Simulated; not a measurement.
# ZnSe: how the settings move a single-point run

Aim: see which settings change the result for ZnSe, by how much, and at what cost. The cell is built on a prototype (CsCl type) and needn't be the phase found in nature.

Computed with an electronic-structure code (reference: DFT, HSE06, plane waves, PAW, unless a step's input says otherwise).

3 further runs of the same task are left out: 1 for a known fault of the program, 2 that didn't finish.

### Step 1. Starting point

Symmetry: Pm-3m, No. 221, cubic system. Conventional cell: a = 3.325 Å, b = 3.325 Å, c = 3.325 Å, α = 90.00°, β = 90.00°, γ = 90.00°. Zn (site symmetry m-3m) is surrounded by 8 Se at 2.88 Å. Se (site symmetry m-3m) is surrounded by 8 Zn at 2.88 Å.

Coordinates:

```cif
data_structure
_symmetry_space_group_name_H-M 'P 1'
_symmetry_Int_Tables_number 1
_cell_length_a 3.3252
_cell_length_b 3.3252
_cell_length_c 3.3252
_cell_angle_alpha 90.000
_cell_angle_beta 90.000
_cell_angle_gamma 90.000
_cell_volume 36.77
loop_
_atom_site_label
_atom_site_type_symbol
_atom_site_fract_x
_atom_site_fract_y
_atom_site_fract_z
_atom_site_occupancy
Zn1 Zn 0.00000 0.00000 0.00000 1
Se1 Se 0.50000 0.50000 0.50000 1
```

### Step 2. The reference run

File input.yaml:

```yaml
crystal:
  lattice:
    - [3.3251530431, 0.0, 0.0]
    - [0.0, 3.3251530431, 0.0]
    - [0.0, 0.0, 3.3251530431]
  atoms:
    - { symbol: Zn, position: [0.0, 0.0, 0.0] }
    - { symbol: Se, position: [0.5, 0.5, 0.5] }
kpoints:
  mp_grid: { grid: [4, 4, 4] }
hamiltonian:
  xc: hse06
scf:
  occupations: { method: fermi_dirac, width: 0.02 }
  n_extra_bands: 4
output:
  forces: true
  stress: true
  eigenvalues: true
```

Run with:

```sh
$ dft run input.yaml --threads 4 --pin off --max-ram 3686MiB --backend cpu --events-out ev --progress --plain --runs-dir out
```

What it wrote, cut to the lines that bear on the results:

```text
Warning: output.stress: scf.convergence.dr2_threshold = 1e-7 eV (the SCF's general default) is looser than the 2e-10 eV advised for a printed stress (1e-10 eV for each atom of the cell: 2). What an SCF threshold leaves in a stress goes as its square root, and in the free energy as the [...]
Warning: output.stress: scf.exx.energy_threshold = 1e-6 eV is looser than the 2e-8 eV advised for a stress under a hybrid functional (1e-8 eV for each atom of the cell: 2). Every SCF of the exchange loop can meet its threshold on dr2 while the loop round them stops early: no threshold on [...]
Warning: RAYON_NUM_THREADS=4 ignored (pool sized by the plan → 4); use --threads N
scf.n_extra_bands = 4 over 14 filled bands (N_el = 28.0): the run solves 18 bands
[...]
Pseudopotentials: kind: paw
Pseudopotential: Zn, paw, valence charge 12, recommended cutoff 420 eV (normal), Zn.paw
Pseudopotential: Se, paw, valence charge 16, recommended cutoff 420 eV (normal), Se.paw
Functional definition: HSE06
[...]
Crystal: 2 atoms, lattice volume = 36.765 Å³
Basis set: ecut = 420 eV, 739 PW (Γ), exchange–correlation on 48×48×48 points (8 copies of the dense FFT grid, shifted against one another)
Bands: 18, of which v1, the nominal top of the filled ones, is band 14 counted from 1 (13 counted from 0)
Symmetry: 48 space group operations
Space group: Pm-3m (ITA 221), of the structure as read, at distance tolerance 3.3e-5 Å
k-points: 10 of 64
[...]
SCF iter   1: F=—  HF=-8787.779342 eV  |F-HF|=—  |Δ(HF+E_count)|=         —  Δρ=9.53e-3  dr2=5.04e-2  ethr=1.77e-3  ⟨swp⟩=7.3  Hψ=735  notcnv=0
[...]
Frozen-core exchange: fock
[...]
hybrid outer 1: dexx = +9.894e-3 eV, tail = 9.50e-3 eV
[...]
Frozen-core exchange: fock
[...]
SCF 3 stopped early in 3 iterations: F = -8789.193415 eV  dr2 = 2.07e-5
hybrid outer 2: dexx = +1.255e-4 eV, tail = 4.23e-5 eV, Δε = 7.33e-2 eV (about 1.09e-2 eV left of the loop's levels)
[...]
Frozen-core exchange: fock
[...]
SCF iter   6: F=-8789.193557 eV  HF=-8789.193557 eV  |F-HF|=1.62e-10  |Δ(HF+E_count)|=   2.15e-9  Δρ=8.03e-7  dr2=4.12e-9  ethr=3.72e-11  ⟨swp⟩=2.9  Hψ=331  notcnv=0
[...]
hybrid outer 3: dexx = +2.355e-6 eV, tail = 2.18e-8 eV, Δε = 1.03e-2 eV (about 2.78e-4 eV left of the loop's levels)
hybrid SCF converged: 3 outer / 16 inner (+9 warm-up), last move |dexx| = 2.35e-6 eV, tail = 2.18e-8 eV
Stability not checked: this state was not tested for a lower state beside it, because the functional holds exact exchange (a hybrid, or Hartree-Fock), whose exchange loop this test does not read (fock_operator; see scf.lower_state_search)
Free energy (F): -8789.193557 eV
Frozen-core exchange: fock
[...]
E sigma→0 (E₀):  -8789.191010 eV
Entropy (-TS):   -0.005094 eV (-2.547 meV/atom)
Fermi energy:    10.834228 eV
[...]
--- Forces (eV/Å), atoms counted from 1 ---
  atom   1  Zn    -0.00000000     0.00000000     0.00000000
  atom   2  Se    -0.00000000    -0.00000000    -0.00000000
[...]
--- Stress (GPa, compression-positive) ---
        1.699113      -0.000000       0.000000
        0.000000       1.699113       0.000000
        0.000000       0.000000       1.699113
  P = ⅓ Tr σ = 1.6991 GPa (16.991 kbar)
--- Band table (eV; the first three rows and the last of 10) ---
  k-point 0: bands = ["-41.1348", "-41.1348", "-41.1322", "-41.1322", "-41.1322", "-5.7711", "0.7468", "0.7468", "0.9988", "0.9988", "0.9988", "8.8939", "8.8939", "8.8939", "9.5943", "16.6720", "16.6720", "22.8001"]
[...]
```

Run time: 6.2 s. Hardware: 4 threads of Arm Neoverse V1, shared host; peak memory 0.7 GiB.

### Step 3. Changed: mp_grid.grid [6, 6, 6], xc pbe, accuracy low

input.yaml: that of step 2 with these lines changed.

```diff
@@ -9,5 +9,5 @@
 kpoints:
-  mp_grid: { grid: [4, 4, 4] }
+  mp_grid: { grid: [6, 6, 6] }
 hamiltonian:
-  xc: hse06
+  xc: pbe
 scf:
@@ -19 +19,2 @@
   eigenvalues: true
+accuracy: low
```

Run with:

```sh
$ dft run input.yaml --threads 4 --pin off --max-ram 3686MiB --backend cpu --events-out ev --progress --plain --runs-dir out
```

What it wrote, cut to the lines that bear on the results:

```text
Warning: RAYON_NUM_THREADS=4 ignored (pool sized by the plan → 4); use --threads N
scf.n_extra_bands = 4 over 14 filled bands (N_el = 28.0): the run solves 18 bands
[...]
[... 3 set-up lines as earlier in the session ...]
Functional definition: PBE
[...]
Crystal: 2 atoms, lattice volume = 36.765 Å³
Basis set: ecut = 420 eV, 739 PW (Γ), exchange–correlation on 48×48×48 points (8 copies of the dense FFT grid, shifted against one another)
Bands: 18, of which v1, the nominal top of the filled ones, is band 14 counted from 1 (13 counted from 0)
[... 2 set-up lines as earlier in the session ...]
k-points: 20 of 216
[...]
SCF iter   1: F=—  HF=-8787.871925 eV  |F-HF|=—  |Δ(HF+E_count)|=         —  Δρ=1.76e-3  dr2=1.71e-3  ethr=1.77e-3  ⟨swp⟩=5.8  Hψ=1678  notcnv=0
[...]
SCF iter   6: F=-8787.871762 eV  HF=-8787.871762 eV  |F-HF|=2.76e-10  |Δ(HF+E_count)|=   4.75e-8  Δρ=1.94e-6  dr2=6.32e-10  ethr=3.57e-10  ⟨swp⟩=5.0  Hψ=1547  notcnv=0
[...]
SCF converged after 6 iterations
Free energy (F): -8787.871762 eV
[...]
E sigma→0 (E₀):  -8787.870418 eV
Entropy (-TS):   -0.002689 eV (-1.344 meV/atom)
Fermi energy:    10.478986 eV
[...]
--- Forces (eV/Å), atoms counted from 1 ---
  atom   1  Zn    -0.00000000     0.00000000     0.00000000
  atom   2  Se     0.00000000     0.00000000    -0.00000000
[...]
--- Stress (GPa, compression-positive) ---
        1.118916       0.000000       0.000000
        0.000000       1.118916       0.000000
        0.000000       0.000000       1.118916
  P = ⅓ Tr σ = 1.1189 GPa (11.189 kbar)
--- Band table (eV; the first three rows and the last of 20) ---
  k-point 0: bands = ["-37.3681", "-37.3681", "-37.3651", "-37.3651", "-37.3651", "-4.1451", "3.4140", "3.4140", "3.7140", "3.7140", "3.7140", "9.2899", "9.2899", "9.2899", "9.3051", "16.3081", "16.3081", "21.7263"]
[...]
```

Wall time 0.39 s (4 threads of Arm Neoverse V1, shared host); peak memory 0.3 GiB.

After a change of functional the difference of the totals has no physical meaning; the pressure goes from 1.7 to 1.1 GPa. The k-point mesh and accuracy level changed too. Cost: 6 SCF cycles against 25, 0.39 s against 6.2 s.

### Step 4. Changed: exchange pbe, correlation pbe, coeff 0.3, omega 0.3

input.yaml: that of step 2 with these lines changed.

```diff
@@ -11,3 +11,3 @@
 hamiltonian:
-  xc: hse06
+  xc: { exchange: pbe, correlation: pbe, exx: { coeff: 0.3, omega: 0.3 } }
 scf:
```

Run with:

```sh
$ dft run input.yaml --threads 4 --pin off --max-ram 3686MiB --backend cpu --events-out ev --progress --plain --runs-dir out
```

What it wrote, cut to the lines that bear on the results:

```text
Warning: output.stress: scf.convergence.dr2_threshold = 1e-7 eV (the SCF's general default) is looser than the 2e-10 eV advised for a printed stress (1e-10 eV for each atom of the cell: 2). What an SCF threshold leaves in a stress goes as its square root, and in the free energy as the [...]
Warning: output.stress: scf.exx.energy_threshold = 1e-6 eV is looser than the 2e-8 eV advised for a stress under a hybrid functional (1e-8 eV for each atom of the cell: 2). Every SCF of the exchange loop can meet its threshold on dr2 while the loop round them stops early: no threshold on [...]
Warning: RAYON_NUM_THREADS=4 ignored (pool sized by the plan → 4); use --threads N
scf.n_extra_bands = 4 over 14 filled bands (N_el = 28.0): the run solves 18 bands
[...]
[... 3 set-up lines as earlier in the session ...]
Functional definition: unnamed
[...]
Crystal: 2 atoms, lattice volume = 36.765 Å³
Basis set: ecut = 420 eV, 739 PW (Γ), exchange–correlation on 48×48×48 points (8 copies of the dense FFT grid, shifted against one another)
[...]
hybrid outer 2: dexx = +2.640e-6 eV, tail = 6.11e-8 eV, Δε = 1.15e-2 eV (about 3.37e-4 eV left of the loop's levels)
hybrid SCF converged: 2 outer / 10 inner (+9 warm-up), last move |dexx| = 2.64e-6 eV, tail = 6.11e-8 eV
Stability not checked: this state was not tested for a lower state beside it, because the functional holds exact exchange (a hybrid, or Hartree-Fock), whose exchange loop this test does not read (fock_operator; see scf.lower_state_search)
Free energy (F): -8789.489325 eV
Frozen-core exchange: fock
[...]
E sigma→0 (E₀):  -8789.486778 eV
Entropy (-TS):   -0.005094 eV (-2.547 meV/atom)
Fermi energy:    10.827357 eV
[...]
--- Forces (eV/Å), atoms counted from 1 ---
  atom   1  Zn    -0.00000000    -0.00000000     0.00000000
  atom   2  Se    -0.00000000     0.00000000     0.00000000
[...]
--- Stress (GPa, compression-positive) ---
        1.733293       0.000000      -0.000000
       -0.000000       1.733293       0.000000
        0.000000       0.000000       1.733293
  P = ⅓ Tr σ = 1.7333 GPa (17.333 kbar)
--- Band table (eV; the first three rows and the last of 10) ---
  k-point 0: bands = ["-41.7604", "-41.7604", "-41.7578", "-41.7578", "-41.7578", "-5.8882", "0.4726", "0.4726", "0.7138", "0.7138", "0.7138", "8.9345", "8.9345", "8.9345", "9.6538", "16.6192", "16.6192", "22.8276"]
[...]
```

Wall time 5.5 s (4 threads of Arm Neoverse V1, shared host); peak memory 0.7 GiB.

Total energies don't compare across a change of functional; pressure, gap, moments and forces, where computed, barely move.

### Step 5. Variant: exchange pbe, correlation pbe, coeff 0.3

input.yaml: that of step 2 with these lines changed.

```diff
@@ -11,3 +11,3 @@
 hamiltonian:
-  xc: hse06
+  xc: { exchange: pbe, correlation: pbe, exx: { coeff: 0.3 } }
 scf:
```

Run with:

```sh
$ dft run input.yaml --threads 4 --pin off --max-ram 3686MiB --backend cpu --events-out ev --progress --plain --runs-dir out
```

What it wrote, cut to the lines that bear on the results:

```text
Warning: output.stress: scf.convergence.dr2_threshold = 1e-7 eV (the SCF's general default) is looser than the 2e-10 eV advised for a printed stress (1e-10 eV for each atom of the cell: 2). What an SCF threshold leaves in a stress goes as its square root, and in the free energy as the [...]
Warning: output.stress: scf.exx.energy_threshold = 1e-6 eV is looser than the 2e-8 eV advised for a stress under a hybrid functional (1e-8 eV for each atom of the cell: 2). Every SCF of the exchange loop can meet its threshold on dr2 while the loop round them stops early: no threshold on [...]
Warning: RAYON_NUM_THREADS=4 ignored (pool sized by the plan → 4); use --threads N
scf.n_extra_bands = 4 over 14 filled bands (N_el = 28.0): the run solves 18 bands
[...]
[... 4 set-up lines as earlier in the session ...]
[...]
Crystal: 2 atoms, lattice volume = 36.765 Å³
Basis set: ecut = 420 eV, 739 PW (Γ), exchange–correlation on 48×48×48 points (8 copies of the dense FFT grid, shifted against one another)
[...]
hybrid outer 4: dexx = +2.629e-9 eV, tail = 2.16e-9 eV, Δε = 2.12e-4 eV (about 4.88e-5 eV left of the loop's levels), ΔF = 1.47e-29 eV/Å (tail 5.90e-30)
hybrid SCF converged: 4 outer / 22 inner (+9 warm-up), last move |dexx| = 2.63e-9 eV, tail = 2.16e-9 eV
Stability not checked: this state was not tested for a lower state beside it, because the functional holds exact exchange (a hybrid, or Hartree-Fock), whose exchange loop this test does not read (fock_operator; see scf.lower_state_search)
Free energy (F): -8789.437663 eV
Frozen-core exchange: fock
[...]
E sigma→0 (E₀):  -8789.435116 eV
Entropy (-TS):   -0.005094 eV (-2.547 meV/atom)
Fermi energy:    10.758233 eV
[...]
--- Forces (eV/Å), atoms counted from 1 ---
  atom   1  Zn    -0.00000000    -0.00000000    -0.00000000
  atom   2  Se    -0.00000000     0.00000000     0.00000000
[...]
--- Stress (GPa, compression-positive) ---
        1.197376      -0.000000      -0.000000
       -0.000000       1.197376       0.000000
        0.000000       0.000000       1.197376
  P = ⅓ Tr σ = 1.1974 GPa (11.974 kbar)
--- Band table (eV; the first three rows and the last of 10) ---
  k-point 0: bands = ["-42.4659", "-42.4659", "-42.4636", "-42.4636", "-42.4636", "-6.6550", "-0.2612", "-0.2612", "-0.0160", "-0.0160", "-0.0160", "8.3220", "8.3220", "8.3220", "9.3629", "17.1761", "17.1761", "23.4787"]
[...]
```

Run time: 6.4 s. Hardware: 4 threads of Arm Neoverse V1, shared host; peak memory 0.7 GiB.

After a change of functional the difference of the totals has no physical meaning; the pressure goes from 1.7 to 1.2 GPa. At this fixed cell a lower pressure means that this functional prefers a smaller volume than the reference.

### Step 6. Variant: xc pbe0

input.yaml: that of step 2 with these lines changed.

```diff
@@ -11,3 +11,3 @@
 hamiltonian:
-  xc: hse06
+  xc: pbe0
 scf:
```

Run with:

```sh
$ dft run input.yaml --threads 4 --pin off --max-ram 3686MiB --backend cpu --events-out ev --progress --plain --runs-dir out
```

What it wrote, cut to the lines that bear on the results:

```text
Warning: output.stress: scf.convergence.dr2_threshold = 1e-7 eV (the SCF's general default) is looser than the 2e-10 eV advised for a printed stress (1e-10 eV for each atom of the cell: 2). What an SCF threshold leaves in a stress goes as its square root, and in the free energy as the [...]
Warning: output.stress: scf.exx.energy_threshold = 1e-6 eV is looser than the 2e-8 eV advised for a stress under a hybrid functional (1e-8 eV for each atom of the cell: 2). Every SCF of the exchange loop can meet its threshold on dr2 while the loop round them stops early: no threshold on [...]
Warning: RAYON_NUM_THREADS=4 ignored (pool sized by the plan → 4); use --threads N
scf.n_extra_bands = 4 over 14 filled bands (N_el = 28.0): the run solves 18 bands
[...]
[... 3 set-up lines as earlier in the session ...]
Functional definition: PBE0
[...]
Crystal: 2 atoms, lattice volume = 36.765 Å³
Basis set: ecut = 420 eV, 739 PW (Γ), exchange–correlation on 48×48×48 points (8 copies of the dense FFT grid, shifted against one another)
[...]
hybrid outer 3: dexx = +4.879e-7 eV, tail = 1.27e-8 eV, Δε = 4.88e-3 eV (about 1.89e-4 eV left of the loop's levels)
hybrid SCF converged: 3 outer / 21 inner (+9 warm-up), last move |dexx| = 4.88e-7 eV, tail = 1.27e-8 eV
Stability not checked: this state was not tested for a lower state beside it, because the functional holds exact exchange (a hybrid, or Hartree-Fock), whose exchange loop this test does not read (fock_operator; see scf.lower_state_search)
Free energy (F): -8789.136542 eV
Frozen-core exchange: fock
[...]
E sigma→0 (E₀):  -8789.133995 eV
Entropy (-TS):   -0.005094 eV (-2.547 meV/atom)
Fermi energy:    10.824641 eV
[...]
--- Forces (eV/Å), atoms counted from 1 ---
  atom   1  Zn    -0.00000000     0.00000000     0.00000000
  atom   2  Se    -0.00000000    -0.00000000     0.00000000
[...]
--- Stress (GPa, compression-positive) ---
        1.536551       0.000000       0.000000
        0.000000       1.536551       0.000000
        0.000000       0.000000       1.536551
  P = ⅓ Tr σ = 1.5366 GPa (15.366 kbar)
--- Band table (eV; the first three rows and the last of 10) ---
  k-point 0: bands = ["-41.5366", "-41.5366", "-41.5341", "-41.5341", "-41.5341", "-6.2054", "0.3247", "0.3247", "0.5786", "0.5786", "0.5786", "8.5134", "8.5134", "8.5134", "9.3404", "17.0404", "17.0404", "23.1859"]
[...]
```

Run time: 6 s. Hardware: 4 threads of Arm Neoverse V1, shared host; peak memory 0.7 GiB.

A change of functional puts the total energy on another scale; pressure, gap, moments and forces, where computed, barely move.

### Step 7. Changed: occupations.method gaussian, occupations.width 0.2

input.yaml: that of step 2 with these lines changed.

```diff
@@ -13,3 +13,3 @@
 scf:
-  occupations: { method: fermi_dirac, width: 0.02 }
+  occupations: { method: gaussian, width: 0.2 }
   n_extra_bands: 4
```

Run with:

```sh
$ dft run input.yaml --threads 4 --pin off --max-ram 3686MiB --backend cpu --events-out ev --progress --plain --runs-dir out
```

What it wrote, cut to the lines that bear on the results:

```text
Warning: output.stress: scf.convergence.dr2_threshold = 1e-7 eV (the SCF's general default) is looser than the 2e-10 eV advised for a printed stress (1e-10 eV for each atom of the cell: 2). What an SCF threshold leaves in a stress goes as its square root, and in the free energy as the [...]
Warning: output.stress: scf.exx.energy_threshold = 1e-6 eV is looser than the 2e-8 eV advised for a stress under a hybrid functional (1e-8 eV for each atom of the cell: 2). Every SCF of the exchange loop can meet its threshold on dr2 while the loop round them stops early: no threshold on [...]
Warning: RAYON_NUM_THREADS=4 ignored (pool sized by the plan → 4); use --threads N
scf.n_extra_bands = 4 over 14 filled bands (N_el = 28.0): the run solves 18 bands
[...]
[... 4 set-up lines as earlier in the session ...]
[...]
Crystal: 2 atoms, lattice volume = 36.765 Å³
Basis set: ecut = 420 eV, 739 PW (Γ), exchange–correlation on 48×48×48 points (8 copies of the dense FFT grid, shifted against one another)
[...]
hybrid outer 2: dexx = +9.613e-7 eV, tail = 5.08e-8 eV, Δε = 3.79e-3 eV (about 1.34e-4 eV left of the loop's levels)
hybrid SCF converged: 2 outer / 10 inner (+10 warm-up), last move |dexx| = 9.61e-7 eV, tail = 5.08e-8 eV
Stability not checked: this state was not tested for a lower state beside it, because the functional holds exact exchange (a hybrid, or Hartree-Fock), whose exchange loop this test does not read (fock_operator; see scf.lower_state_search)
Free energy (F): -8789.209405 eV
Frozen-core exchange: fock
[...]
E sigma→0 (E₀):  -8789.198205 eV
Entropy (-TS):   -0.022400 eV (-11.200 meV/atom)
Fermi energy:    10.814790 eV
[...]
--- Forces (eV/Å), atoms counted from 1 ---
  atom   1  Zn    -0.00000000    -0.00000000     0.00000000
  atom   2  Se    -0.00000000    -0.00000000    -0.00000000
[...]
--- Stress (GPa, compression-positive) ---
        1.706682       0.000000       0.000000
       -0.000000       1.706682       0.000000
       -0.000000       0.000000       1.706682
  P = ⅓ Tr σ = 1.7067 GPa (17.067 kbar)
--- Band table (eV; the first three rows and the last of 10) ---
  k-point 0: bands = ["-41.1341", "-41.1341", "-41.1315", "-41.1315", "-41.1315", "-5.7708", "0.7462", "0.7462", "0.9982", "0.9982", "0.9982", "8.8943", "8.8943", "8.8943", "9.5943", "16.6720", "16.6720", "22.8000"]
[...]
```

It took 5.4 s on 4 threads of Arm Neoverse V1, shared host; peak memory 0.7 GiB.

Changing the smearing moves the energy by -3.6 meV/atom (σ→0 values).

### Step 8. Comparison

```tsv
run	ending	energy change	pressure (GPa)	gap (eV)	force (eV/Å)	cycles	time
reference	converged	0	1.7	0.00	0.00	25	6.2 s
1: mp_grid.grid [6, 6, 6], xc pbe, accuracy low	converged	not comparable	1.1	0.00	0.00	6	0.39 s
2: exchange pbe, correlation pbe, coeff 0.3, omega 0.3	converged	not comparable	1.7	0.00	0.00	19	5.5 s
3: exchange pbe, correlation pbe, coeff 0.3	converged	not comparable	1.2	0.00	0.00	31	6.4 s
4: xc pbe0	converged	not comparable	1.5	0.00	0.00	30	6 s
5: occupations.method gaussian, occupations.width 0.2	converged	-3.6 meV/atom (σ→0)	1.7	0.00	0.00	-	5.4 s
```

Residual by cycle in the longest SCF loop of each run; runs are numbered as in the table. The quantity is the density residual dr2, in eV.

```tsv
cycle	reference	run 1	run 2	run 3	run 4	run 5
1	0.0504	0.00171	0.05	5.3e-5	0.0504	0.0441
2	0.00219	3.5e-4	0.00191	8.1e-6	0.00231	0.0271
3	5.8e-4	3.4e-5	4.9e-4	7.8e-6	6.2e-4	0.00286
4	1.3e-4	3.7e-6	1.3e-4	7.8e-6	1.4e-4	1.1e-4
5	1.8e-5	2.6e-7	1.8e-5	1.3e-6	1.8e-5	7.8e-6
6	2.4e-7	6.3e-10	5.0e-7	2.4e-7	1.9e-7	1.8e-6
7	2.2e-7	-	3.5e-7	2.1e-7	1.6e-7	1.0e-7
8	2.6e-8	-	2.5e-8	2.1e-7	2.5e-8	1.6e-8
9	5.2e-10	-	4.5e-10	5.4e-8	6.6e-10	1.6e-9
10	-	-	-	8.2e-9	-	1.4e-10
```

«occupations.method gaussian, occupations.width 0.2» moves the energy by -3.6 meV/atom. Of the variants the dearest is «exchange pbe, correlation pbe, coeff 0.3» (6.4 s), the cheapest «mp_grid.grid [6, 6, 6], xc pbe, accuracy low» (0.39 s), on a shared host.
